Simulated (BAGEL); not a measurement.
**AsF3 (arsenic trifluoride): HF/STO-3G (density fitting with cc-pvqz-jkfit)**

Aim: the vertical singlet–triplet gap of AsF3 (arsenic trifluoride) at HF/STO-3G (density fitting with cc-pvqz-jkfit), from 2 runs. 

The calculation is run with BAGEL 1.2.2.

4 further runs of the same task are left out: 3 that didn't finish, 1 set aside as unsound or not needed.

### 1 The structure to begin with

The species is AsF3 (4 atoms), meant as a singlet with charge 0. As SMILES, `F[As](F)F`. Geometry: relaxed at PBE0-D4/def2-TZVP.

Bond lengths: F1–As2 1.715 Å, As2–F3 1.715 Å, As2–F4 1.715 Å. Angles: F1–As2–F3 95.9°, F1–As2–F4 95.9°, F3–As2–F4 95.9°.

### 2 The energy at HF/STO-3G (density fitting with cc-pvqz-jkfit)

input.json

```json
{ "bagel" : [

{
  "title" : "molecule",
  "basis" : "sto-3g",
  "df_basis" : "cc-pvqz-jkfit",
  "angstrom" : "true",
  "geometry" : [
    { "atom" : "F", "xyz" : [   -0.445870,    0.395590,    1.362650 ] },
    { "atom" : "As", "xyz" : [   -0.461950,   -0.457240,   -0.125630 ] },
    { "atom" : "F", "xyz" : [    1.203970,   -0.865930,   -0.112740 ] },
    { "atom" : "F", "xyz" : [   -0.296160,    0.927580,   -1.124280 ] }
  ]
},
{
  "title" : "hf"
},
{
  "title" : "print",
  "file" : "orbitals.molden",
  "orbitals" : "true"
}

]}
```

The run is started by

```sh
$ BAGEL_NUM_THREADS=1 BAGEL input.json > input.out
```

Log:

```text
* using 1 threads per process

  ===============================================================
  ===============================================================

  *** Geometry ***

  { "atom" : "F", "xyz" : [     -0.842572,      0.747557,      2.575035 ] },
  { "atom" : "As", "xyz" : [     -0.872959,     -0.864058,     -0.237406 ] },
  { "atom" : "F", "xyz" : [      2.275174,     -1.636371,     -0.213048 ] },
  { "atom" : "F", "xyz" : [     -0.559661,      1.752872,     -2.124581 ] },

  Number of auxiliary basis functions:      536

  Since a DF basis is specified, we compute 2- and 3-index integrals:
    o Being stored without compression. Storage requirement is 0.005 GB

  Number of basis functions:       33
  Number of electrons      :       60

    * METHOD: MOLECULE                             0.21

  *** RHF ***

  === Nuclear Repulsion ===
   325.3400097067

      * DIIS with orbital gradients will be used.

  === RHF iteration (sto-3g) ===
      0      -2503.26322096          0.01555151           0.04
      1      -2503.37664968          0.00308677           0.04
      2      -2503.38171668          0.00106778           0.04
      3      -2503.38289812          0.00011398           0.04
      4      -2503.38290842          0.00001601           0.04
      5      -2503.38290856          0.00000210           0.04
      6      -2503.38290857          0.00000026           0.04
      7      -2503.38290857          0.00000003           0.04
      8      -2503.38290857          0.00000001           0.04
      9      -2503.38290857          0.00000000           0.04
    * SCF iteration converged.

    * Permanent dipole moment:
           (    0.347929,     0.344397,     0.094640) a.u.

    * METHOD: HF                                   0.48

    * METHOD: PRINT                                0.00

  ===============================================================
```

Run time: 0.86 s. Hardware: 1 thread of Arm Neoverse V2, shared host; peak memory 0.083 GiB.

### 3 The triplet

input.json: that of step 2 with these lines changed.

```diff
@@ -6,3 +6,3 @@
   "df_basis" : "cc-pvqz-jkfit",
-  "angstrom" : "true",
+  "angstrom" : true,
   "geometry" : [
@@ -15,3 +15,4 @@
 {
-  "title" : "hf"
+  "title" : "uhf",
+  "nopen" : 2
 },
@@ -20,3 +21,3 @@
   "file" : "orbitals.molden",
-  "orbitals" : "true"
+  "orbitals" : true
 }
```

The run is started by

```sh
$ BAGEL_NUM_THREADS=1 BAGEL input.json > input.out
```

Log:

```text
* using 1 threads per process

  ===============================================================
  ===============================================================

  *** Geometry ***

  { "atom" : "F", "xyz" : [     -0.842572,      0.747557,      2.575035 ] },
  { "atom" : "As", "xyz" : [     -0.872959,     -0.864058,     -0.237406 ] },
  { "atom" : "F", "xyz" : [      2.275174,     -1.636371,     -0.213048 ] },
  { "atom" : "F", "xyz" : [     -0.559661,      1.752872,     -2.124581 ] },

  Number of auxiliary basis functions:      536

  Since a DF basis is specified, we compute 2- and 3-index integrals:
    o Being stored without compression. Storage requirement is 0.005 GB

  Number of basis functions:       33
  Number of electrons      :       60

    * METHOD: MOLECULE                             0.19

  *** Open-shell HF ***

  === Nuclear Repulsion ===
   325.3400097067

      * DIIS with orbital gradients will be used.

  === UHF iteration (sto-3g) ===
      0      -2502.99325836          0.02613169           0.08
      1      -2503.09997468          0.00598030           0.07
      2      -2503.10855018          0.00254646           0.07
      3      -2503.11204076          0.00182702           0.07
      4      -2503.11520332          0.00117739           0.07
      5      -2503.11763842          0.00088573           0.07
      6      -2503.11995234          0.00067287           0.07
      7      -2503.12110917          0.00054951           0.07
      8      -2503.12179458          0.00046515           0.08
      9      -2503.12210444          0.00040302           0.08
     10      -2503.12247952          0.00036709           0.08
     11      -2503.12268251          0.00022448           0.08
     12      -2503.12279765          0.00022034           0.08
     13      -2503.12284912          0.00006454           0.08
     14      -2503.12286151          0.00002851           0.07
     15      -2503.12286476          0.00001635           0.07
[... 14 lines of this table left out ...]
     30      -2503.12286638          0.00000011           0.08
     31      -2503.12286638          0.00000009           0.08
     32      -2503.12286638          0.00000007           0.08
     33      -2503.12286638          0.00000005           0.08
     34      -2503.12286638          0.00000003           0.08
     35      -2503.12286638          0.00000002           0.08
     36      -2503.12286638          0.00000001           0.08
     37      -2503.12286638          0.00000001           0.08
    * SCF iteration converged.

    * S^2 (UHF) is 2.0089

    * Permanent dipole moment:
           (    0.343585,     0.079778,    -0.368111) a.u.

    * METHOD: UHF                                  2.98

    * METHOD: PRINT                                0.00

  ===============================================================
```

It took 3.6 s on 1 thread of Arm Neoverse V2, shared host; peak memory 0.083 GiB.

### 4 Summary of results

At HF/STO-3G (density fitting with cc-pvqz-jkfit):

| quantity | value |
| --- | --- |
| singlet: total energy | -2503.38291 Eh |
| singlet: dipole moment | 1.27 D |
| singlet: HOMO energy | -8.32 eV |
| singlet: LUMO energy | 9.59 eV |
| singlet: HOMO–LUMO gap | 17.91 eV |
| triplet: total energy | -2503.12287 Eh |
| triplet: dipole moment | 1.30 D |
| triplet: ⟨S²⟩ | 2.009 |
| vertical energy of the triplet above the singlet | 7.076 eV |

**Reading.** At this shape the triplet lies 7.08 eV (683 kJ/mol) above the singlet. In a minimal basis such a difference can be off by several eV, whatever the method.
